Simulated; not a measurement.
# CaMg2O3: a trial structure relaxed, part 3 of 4

Where does this trial cell of CaMg2O3 go when cell and atoms are let free?

DFT PBE, scalar-relativistic, plane waves, PAW. Earlier steps stand in the parts before.

### 4 Relaxation on the finer mesh

The end of the coarse run is made exact in the group found at a tolerance of 0.06 Å and reduced to its primitive cell.

File input.yaml:

```yaml
crystal:
  lattice:
    - [2.2312401817, -4.9862598445, 0.0]
    - [2.2312401817, 4.9862598445, 0.0]
    - [0.0, 0.0, 3.4178483432]
  atoms:
    - { symbol: Ca, position: [0.0, 0.0, 0.0] }
    - { symbol: Mg, position: [0.649182932, 0.350817068, 0.5] }
    - { symbol: Mg, position: [0.350817068, 0.649182932, 0.5] }
    - { symbol: O, position: [0.5, 0.5, 0.0] }
    - { symbol: O, position: [0.8444769827, 0.1555230173, 0.5] }
    - { symbol: O, position: [0.1555230173, 0.8444769827, 0.5] }
basis:
  ecutwfc: 420
kpoints:
  mp_grid: { grid: [6, 6, 8] }
hamiltonian:
  xc: pbe
scf:
  occupations: { method: gaussian, width: 0.02 }
output:
  forces: true
  stress: true
  eigenvalues: true
relax:
  adjacent_minimum: "off"
  f_tol: 0.01
  max_steps: 80
  cell: { stress_tol: 0.05 }
```

Run with:

```sh
> dft run input.yaml --threads 1 --pin off --max-ram 2560MiB --backend cpu --events-out ev --progress --plain --runs-dir out
```

The log of the run:

```text
Warning: RAYON_NUM_THREADS=1 ignored (pool sized by the plan → 1); use --threads N
Engine: dft, aarch64-unknown-linux-gnu
Pseudopotentials: kind: paw
Pseudopotential: Ca, paw, valence charge 10, recommended cutoff 420 eV (normal), Ca.paw
Pseudopotential: Mg, paw, valence charge 10, recommended cutoff 420 eV (normal), Mg.paw
Pseudopotential: O, paw, valence charge 6, recommended cutoff 420 eV (normal), O.paw
Functional definition: PBE
  parameter kappa = 0.804
  parameter beta = 0.06672455060314922
  exchange = pbe_x(kappa = kappa, mu = beta*pi^2/3)
  correlation = pbe_c(beta = beta)
Crystal: 6 atoms, lattice volume = 76.051 Å³
Basis set: ecut = 420 eV, 1469 PW (Γ), exchange–correlation on 80×80×48 points (8 copies of the dense FFT grid, shifted against one another)
Bands: 30, of which v1, the nominal top of the filled ones, is band 24 counted from 1 (23 counted from 0)
Symmetry: 8 space group operations
Space group: Cmmm (ITA 65), of the structure as read, at distance tolerance 4.2e-5 Å
k-points: 65 of 288
Non-local potential: Ca, projectors of the file, l = 0: 3, l = 1: 2, l = 2: 2
Non-local potential: Mg, projectors of the file, l = 0: 3, l = 1: 2, l = 2: 1
Non-local potential: O, projectors of the file, l = 0: 2, l = 1: 2, l = 2: 1
PAW form: soft (Blöchl's): semilocal exchange-correlation on the pseudo side does not see the compensation charge
PAW one-centre angular grid: Ca, 110 points (default); XC on 64 Gauss nodes
PAW one-centre angular grid: Mg, 110 points (default); XC on 64 Gauss nodes
PAW one-centre angular grid: O, 110 points (default); XC on 64 Gauss nodes
Initial density: superposition of atomic densities (neutral atoms: chi_scale 0, normalization atom), corrected by the library's trained network
Initial wavefunctions: pseudopotential atomic-orbital guess
Functional: x = pbe(κ = 0.804, μ = 0.2195149727645171), c = pbe(β = 0.06672455060314922)
SCF iter   1: F=—  HF=-7374.678864 eV  |F-HF|=—  |Δ(HF+E_count)|=         —  Δρ=1.42e-3  dr2=1.23e-3  ethr=1.77e-3  ⟨swp⟩=8.6  Hψ=10222  notcnv=0  defer=1
preconditioner: auto → Resta (q_TF=auto, 2.527 Å⁻¹)  ε∞=3.4  [insulator: Δε(μ)=2.529 eV  Ē_g=14.988 eV  σ=0.020 eV  W_gap=1.00  n_scr=26 (ndim 8)  ℏωp=23.3 eV  f_vac=0.040  D(μ)=0.00/eV (n_scr^D=0)  ε∞_Penn≈3.4]
SCF iter   2: F=—  HF=-7374.679253 eV  |F-HF|=—  |Δ(HF+E_count)|=   3.89e-4  Δρ=8.22e-4  dr2=4.84e-4  ethr=2.56e-6  ⟨swp⟩=2.0  Hψ=4147  notcnv=0  defer=94
SCF iter   3: F=—  HF=-7374.679349 eV  |F-HF|=—  |Δ(HF+E_count)|=   9.57e-5  Δρ=3.49e-4  dr2=1.25e-4  ethr=1.01e-6  ⟨swp⟩=2.9  Hψ=3442  notcnv=0  defer=94
SCF iter   4: F=—  HF=-7374.679391 eV  |F-HF|=—  |Δ(HF+E_count)|=   4.20e-5  Δρ=1.21e-4  dr2=8.70e-6  ethr=2.61e-7  ⟨swp⟩=3.0  Hψ=3409  notcnv=0  defer=94
SCF iter   5: F=—  HF=-7374.679366 eV  |F-HF|=—  |Δ(HF+E_count)|=   2.45e-5  Δρ=5.69e-5  dr2=2.96e-6  ethr=1.81e-8  ⟨swp⟩=2.0  Hψ=3409  notcnv=0  defer=94
SCF iter   6: F=—  HF=-7374.679366 eV  |F-HF|=—  |Δ(HF+E_count)|=   1.58e-7  Δρ=1.41e-5  dr2=1.41e-7  ethr=6.16e-9  ⟨swp⟩=2.0  Hψ=2445  notcnv=0  defer=94
SCF iter   7: F=—  HF=-7374.679366 eV  |F-HF|=—  |Δ(HF+E_count)|=   5.03e-8  Δρ=1.38e-5  dr2=1.15e-7  ethr=2.08e-10  ⟨swp⟩=8.6  Hψ=8230  notcnv=0
SCF iter   8: F=-7374.679366 eV  HF=-7374.679366 eV  |F-HF|=1.22e-9  |Δ(HF+E_count)|=   2.32e-8  Δρ=1.60e-6  dr2=1.60e-9  ethr=2.08e-10  ⟨swp⟩=4.0  Hψ=5979  notcnv=0
SCF 1 converged in 8 iterations: F = -7374.679366 eV  dr2 = 1.60e-9
relax step   1: F+E_penalty+E_count = -7374.67936611 eV  Δ(F+E_penalty+E_count) = +0.000e0 eV  max|allowed force component| = 9.640e-3 eV/Å  Δτ_max = 0.0000 Å  P = -0.154 GPa  Ω = 76.051 Å³  (8 SCF iters, dr2 threshold 1.00e-7 eV, accepted)
Crystal: 6 atoms, lattice volume = 75.941 Å³
Initial density: handed on by an earlier stage of this run
Initial wavefunctions: those handed on with the density
iter 1 solved again at ethr=6.40e-8 eV; its pass at ethr=3.10e-3 eV (dr2=3.07e-5 eV) is discarded
SCF iter   1: F=—  HF=-7374.679804 eV  |F-HF|=—  |Δ(HF+E_count)|=         —  Δρ=2.83e-4  dr2=2.95e-5  ethr=6.40e-8  ⟨swp⟩=3.0  Hψ=11371  notcnv=0
preconditioner: auto → Resta (q_TF=auto, 2.527 Å⁻¹)  ε∞=3.4  [insulator: Δε(μ)=2.514 eV  Ē_g=14.990 eV  σ=0.020 eV  W_gap=1.00  n_scr=26 (ndim 8)  ℏωp=23.3 eV  f_vac=0.040  D(μ)=0.00/eV (n_scr^D=0)  ε∞_Penn≈3.4]
SCF iter   2: F=—  HF=-7374.679786 eV  |F-HF|=—  |Δ(HF+E_count)|=   1.78e-5  Δρ=1.52e-4  dr2=9.42e-6  ethr=6.14e-8  ⟨swp⟩=2.0  Hψ=2650  notcnv=0
SCF iter   3: F=—  HF=-7374.679791 eV  |F-HF|=—  |Δ(HF+E_count)|=   5.11e-6  Δρ=5.33e-5  dr2=1.94e-6  ethr=1.96e-8  ⟨swp⟩=3.0  Hψ=3685  notcnv=0
SCF iter   4: F=—  HF=-7374.679791 eV  |F-HF|=—  |Δ(HF+E_count)|=   1.99e-8  Δρ=1.54e-5  dr2=1.54e-7  ethr=4.04e-9  ⟨swp⟩=2.0  Hψ=2707  notcnv=0
SCF iter   5: F=-7374.679791 eV  HF=-7374.679791 eV  |F-HF|=3.47e-9  |Δ(HF+E_count)|=   1.22e-7  Δρ=3.90e-6  dr2=1.34e-8  ethr=3.21e-10  ⟨swp⟩=5.0  Hψ=7437  notcnv=0
SCF 2 converged in 5 iterations: F = -7374.679791 eV  dr2 = 1.34e-8
relax step   2: F+E_penalty+E_count = -7374.67979104 eV  Δ(F+E_penalty+E_count) = -4.249e-4 eV  max|allowed force component| = 7.868e-3 eV/Å  Δτ_max = 0.0015 Å  P = -0.039 GPa  Ω = 75.941 Å³  energy of the carried Pulay correction = +3.151e-4 eV  (5 SCF iters, dr2 threshold 1.54e-7 eV, accepted)
iter 1 solved again at ethr=1.07e-8 eV; its pass at ethr=3.10e-3 eV (dr2=5.13e-6 eV) is discarded
SCF iter   1: F=—  HF=-7374.679859 eV  |F-HF|=—  |Δ(HF+E_count)|=         —  Δρ=1.11e-4  dr2=4.52e-6  ethr=1.07e-8  ⟨swp⟩=3.0  Hψ=11078  notcnv=0
preconditioner: auto → Resta (q_TF=auto, 2.527 Å⁻¹)  ε∞=3.4  [insulator: Δε(μ)=2.516 eV  Ē_g=14.991 eV  σ=0.020 eV  W_gap=1.00  n_scr=26 (ndim 8)  ℏωp=23.3 eV  f_vac=0.041  D(μ)=0.00/eV (n_scr^D=0)  ε∞_Penn≈3.4]
SCF iter   2: F=—  HF=-7374.679837 eV  |F-HF|=—  |Δ(HF+E_count)|=   2.21e-5  Δρ=5.90e-5  dr2=1.36e-6  ethr=9.41e-9  ⟨swp⟩=2.4  Hψ=3268  notcnv=0
SCF iter   3: F=—  HF=-7374.679837 eV  |F-HF|=—  |Δ(HF+E_count)|=   4.45e-7  Δρ=2.52e-5  dr2=3.98e-7  ethr=2.84e-9  ⟨swp⟩=2.0  Hψ=3239  notcnv=0
SCF iter   4: F=-7374.679837 eV  HF=-7374.679837 eV  |F-HF|=1.05e-8  |Δ(HF+E_count)|=   5.82e-8  Δρ=5.61e-6  dr2=1.48e-8  ethr=5.79e-11  ⟨swp⟩=3.1  Hψ=7847  notcnv=0
SCF 3 converged in 4 iterations: F = -7374.679837 eV  dr2 = 1.48e-8
relax step   3: F+E_penalty+E_count = -7374.67983745 eV  Δ(F+E_penalty+E_count) = -4.641e-5 eV  max|allowed force component| = 8.890e-5 eV/Å  Δτ_max = 0.0007 Å  P = -0.019 GPa  Ω = 75.941 Å³  energy of the carried Pulay correction = +3.186e-4 eV  (4 SCF iters, dr2 threshold 2.78e-8 eV, accepted)
Crystal: 6 atoms, lattice volume = 75.934 Å³
iter 1 solved again at ethr=3.92e-9 eV; its pass at ethr=3.10e-3 eV (dr2=1.88e-6 eV) is discarded
SCF iter   1: F=—  HF=-7374.679883 eV  |F-HF|=—  |Δ(HF+E_count)|=         —  Δρ=5.53e-5  dr2=2.48e-6  ethr=3.92e-9  ⟨swp⟩=2.4  Hψ=9594  notcnv=0
preconditioner: auto → Resta (q_TF=auto, 2.528 Å⁻¹)  ε∞=3.4  [insulator: Δε(μ)=2.517 eV  Ē_g=14.992 eV  σ=0.020 eV  W_gap=1.00  n_scr=26 (ndim 8)  ℏωp=23.3 eV  f_vac=0.041  D(μ)=0.00/eV (n_scr^D=0)  ε∞_Penn≈3.4]
SCF iter   2: F=—  HF=-7374.679860 eV  |F-HF|=—  |Δ(HF+E_count)|=   2.29e-5  Δρ=2.95e-5  dr2=5.81e-7  ethr=3.92e-9  ⟨swp⟩=2.0  Hψ=3214  notcnv=0
SCF iter   3: F=—  HF=-7374.679860 eV  |F-HF|=—  |Δ(HF+E_count)|=   1.20e-7  Δρ=1.37e-5  dr2=1.71e-7  ethr=1.21e-9  ⟨swp⟩=2.0  Hψ=2461  notcnv=0
SCF iter   4: F=-7374.679860 eV  HF=-7374.679860 eV  |F-HF|=6.93e-10  |Δ(HF+E_count)|=   3.39e-8  Δρ=2.25e-6  dr2=2.77e-9  ethr=1.68e-11  ⟨swp⟩=3.9  Hψ=8250  notcnv=0
SCF 4 converged in 4 iterations: F = -7374.679860 eV  dr2 = 2.77e-9
relax step   4: F+E_penalty+E_count = -7374.67985970 eV  Δ(F+E_penalty+E_count) = -2.225e-5 eV  max|allowed force component| = 5.205e-3 eV/Å  Δτ_max = 0.0003 Å  P = -0.008 GPa  Ω = 75.934 Å³  energy of the carried Pulay correction = +3.396e-4 eV  (4 SCF iters, dr2 threshold 8.08e-9 eV, accepted)
Initial wavefunctions: pseudopotential atomic-orbital guess (no wavefunctions were taken with the density)
iter 1 solved again at ethr=1.84e-7 eV; its pass at ethr=3.10e-3 eV (dr2=8.85e-5 eV) is discarded
SCF iter   1: F=—  HF=-7374.679520 eV  |F-HF|=—  |Δ(HF+E_count)|=         —  Δρ=2.21e-5  dr2=4.01e-8  ethr=1.84e-7  ⟨swp⟩=3.2  Hψ=15255  notcnv=0
eigensolver tolerance schedule: the retry pair's looser diagonalisation over-reported the residual by 2204.89 of it (diagonalisation noise at 0.15 of the residual, at the tolerance the schedule requests for it); recorded, not acted on — ethr = c·dr2/N_el stays at c = 1.0e-1
SCF iter   2: F=—  HF=-7374.679500 eV  |F-HF|=—  |Δ(HF+E_count)|=   1.94e-5  Δρ=1.07e-5  dr2=1.29e-8  ethr=8.36e-11  ⟨swp⟩=3.2  Hψ=4376  notcnv=0
SCF iter   3: F=—  HF=-7374.679501 eV  |F-HF|=—  |Δ(HF+E_count)|=   5.39e-7  Δρ=5.07e-6  dr2=2.13e-9  ethr=2.69e-11  ⟨swp⟩=2.0  Hψ=2505  notcnv=0
SCF iter   4: F=—  HF=-7374.679501 eV  |F-HF|=—  |Δ(HF+E_count)|=   1.50e-7  Δρ=7.35e-7  dr2=2.41e-10  ethr=4.44e-12  ⟨swp⟩=2.0  Hψ=2736  notcnv=0
SCF iter   5: F=-7374.679501 eV  HF=-7374.679501 eV  |F-HF|=7.37e-11  |Δ(HF+E_count)|=  2.49e-10  Δρ=2.49e-7  dr2=3.74e-11  ethr=1.00e-12  ⟨swp⟩=4.3  Hψ=6725  notcnv=0
SCF 5 converged in 5 iterations: F = -7374.679501 eV  dr2 = 3.74e-11
relax step   5: F+E_penalty+E_count = -7374.67950096 eV  Δ(F+E_penalty+E_count) = +3.587e-4 eV  max|allowed force component| = 5.198e-3 eV/Å  Δτ_max = 0.0000 Å  P = -0.017 GPa  Ω = 75.934 Å³  stress off target by 3.42e-2 GPa  SCF on the basis re-selected at this cell (its energy is not comparable with the rows above)  (5 SCF iters)
basis re-selected at this cell: Δ(F+E_penalty+E_count) = +3.587e-4 eV, ΔP = -0.008 GPa vs the last step (what re-selecting the basis moved, of the pressure what is left beyond the Pulay correction that the steps carried, after the strain that the cell walked since its last selection, with what the two solves' SCF thresholds leave and, on support functions, any second-order correction that the steps lacked; it is no measure of the basis error at this ecutwfc). This SCF's stress stands 3.42e-2 GPa from its target on what of the cell is left free (relax.cell.stress_tol is 5.00e-2 GPa) and its largest allowed force component is 5.20e-3 eV/Å (relax.f_tol is 1.00e-2 eV/Å): within both
SCF converged after 5 iterations
Free energy (F): -7374.679501 eV
Harris-Foulkes:  -7374.679501 eV  (|F-HF|=7.37e-11)
Internal energy: -7374.679501 eV  (E = F + TS)
E sigma→0 (E₀):  -7374.679501 eV
Fermi energy:    7.727722 eV
--- Per-component energies (eV) ---
  E_band       = -777.680422
  E_kinetic    = 963.617731
  E_local      = -4654.502935  (includes V_loc(G=0)·N_el)
  E_nonlocal   = 397.659030
  E_hartree    = 1639.161336
  E_xc         = -421.829655
  E_vxc        = -535.411869  (∫ρ·V_xc dr)
  E_paw        = -1917.303756  (= ΣΔE_a)
  E_vpaw       = -227.372308  (= ΣTr[D̂ρ^β])
  E_aug_tail   = 0.007336  (compensation charges beyond the density's cutoff)
  E_ewald      = -3381.488588
  E_smearing   = -0.000000  (= −TS)
  E_closure    = 0.000000  (closes the sum)
  Σ components = -7374.679501   (vs F -7374.679501, Δ=0.00e0)
--- Forces (eV/Å), atoms counted from 1 ---
  atom   1  Ca     0.00000000     0.00000000     0.00000000
  atom   2  Mg     0.00000000    -0.00519825    -0.00000000
  atom   3  Mg     0.00000000     0.00519825     0.00000000
  atom   4  O      0.00000000     0.00000000     0.00000000
  atom   5  O      0.00000000     0.00514120     0.00000000
  atom   6  O      0.00000000    -0.00514120    -0.00000000
  max |Σ_I F_I| component: 6.31e-30 eV/Å
--- Stress (GPa, compression-positive) ---
       -0.008345       0.000000       0.000000
        0.000000      -0.034248      -0.000000
        0.000000      -0.000000      -0.007274
  P = ⅓ Tr σ = -0.0166 GPa (-0.166 kbar)
--- Band table (eV; the first three rows and the last of 65) ---
  k-point 0: bands = ["-67.1179", "-67.1141", "-33.9284", "-33.9232", "-33.8586", "-33.8551", "-33.8394", "-33.8247", "-30.3921", "-11.9410", "-11.7198", "-11.3841", "-10.2055", "-9.4323", "-8.3372", "3.6665", "3.6805", "3.8482", "4.5122", "4.6385", "5.6930", "5.9347", "6.0137", "6.1388", "8.9862", "12.0523", "13.7590", "14.2778", "14.7153", "15.2728"]
  k-point 1: bands = ["-67.1178", "-67.1141", "-33.9297", "-33.9243", "-33.8584", "-33.8550", "-33.8393", "-33.8246", "-30.3865", "-11.8866", "-11.7128", "-11.5555", "-10.1459", "-9.3048", "-8.4145", "3.7370", "3.7506", "3.9056", "4.2791", "4.6803", "5.4868", "5.5711", "6.0800", "6.0988", "9.5507", "12.3824", "13.5493", "13.8975", "14.7586", "15.4909"]
  k-point 2: bands = ["-67.1177", "-67.1139", "-33.9329", "-33.9271", "-33.8578", "-33.8547", "-33.8390", "-33.8243", "-30.3730", "-11.8863", "-11.7446", "-11.6959", "-10.0466", "-9.0318", "-8.6120", "3.5188", "3.8794", "4.0524", "4.2477", "4.7921", "4.8033", "5.2985", "5.9112", "6.1626", "10.6669", "13.0323", "13.0891", "13.2651", "14.8959", "16.0009"]
  k-point 64: bands = ["-67.1162", "-67.1151", "-33.9343", "-33.9342", "-33.8561", "-33.8429", "-33.8382", "-33.8370", "-30.3537", "-12.2060", "-11.6723", "-11.5135", "-9.9363", "-9.3878", "-8.2692", "2.6995", "3.5066", "3.9291", "4.6074", "5.0949", "5.4143", "5.4910", "5.6440", "5.6823", "12.2675", "13.1577", "13.3172", "13.4258", "13.9604", "14.9439"]
--- Relaxed structure (4 steps of the walk, 4 accepted, 1 SCFs on fresh bases) ---
  F+E_penalty+E_count = -7374.67950096 eV   max|allowed force component| = 5.198e-3 eV/Å   (the final SCF, on the basis selected at the relaxed cell)
  cell:  # Å, volume = 75.9337 Å³
    - [2.2292002755212375, -4.9908098120946525, 0.0]
    - [2.2292002755212375, 4.9908098120946525, 0.0]
    - [0.0, 0.0, 3.4125942133458897]
  atoms:
    - { symbol: Ca, position: [-7.247932025854429e-21, 7.247932025854429e-21, 0.0] }
    - { symbol: Mg, position: [0.649246726309713, 0.35075327369028697, 0.5] }
    - { symbol: Mg, position: [0.35075327369028697, 0.649246726309713, 0.5] }
    - { symbol: O, position: [0.5, 0.5, 0.0] }
    - { symbol: O, position: [0.8444007271000973, 0.15559927289990272, 0.5] }
    - { symbol: O, position: [0.15559927289990272, 0.8444007271000973, 0.5] }
```

It took 71 s on 1 thread of Arm Neoverse N1, shared host; peak memory 0.41 GiB.

Relaxation path:

| step | energy from step 1 (eV/cell) | largest force component (eV/Å) | pressure (GPa) | volume (Å³) |
| --- | --- | --- | --- | --- |
| 1 | 0.0000 | 0.0096 | -0.15 | 76.05 |
| 2 | -0.0004 | 0.0079 | -0.04 | 75.94 |
| 3 | -0.0005 | 0.0001 | -0.02 | 75.94 |
| 4 | -0.0005 | 0.0052 | -0.01 | 75.93 |
| 5 | -0.0001 | 0.0052 | -0.02 | 75.93 |

Step 1 is the start. Step 5 repeats the geometry before it on a plane-wave basis chosen anew for that cell, so its energy need not be comparable with the rows above.

Lengths and angles in the start's conventional setting:

|  | before | after | change |
| --- | --- | --- | --- |
| a (Å) | 4.462 | 4.458 | -0.1 % |
| b (Å) | 9.973 | 9.982 | +0.1 % |
| c (Å) | 3.418 | 3.413 | -0.2 % |
| volume (Å³/atom) | 12.68 | 12.66 | -0.2 % |
| shortest distance (Å) | 1.948 | 1.948 | 0.0 % |
| space group (0.01 Å) | Cmmm | Cmmm | same |

The run keeps the 8 symmetry operations of the start, so it could not have lowered the symmetry.

(Part 3 of 4 ends here.)
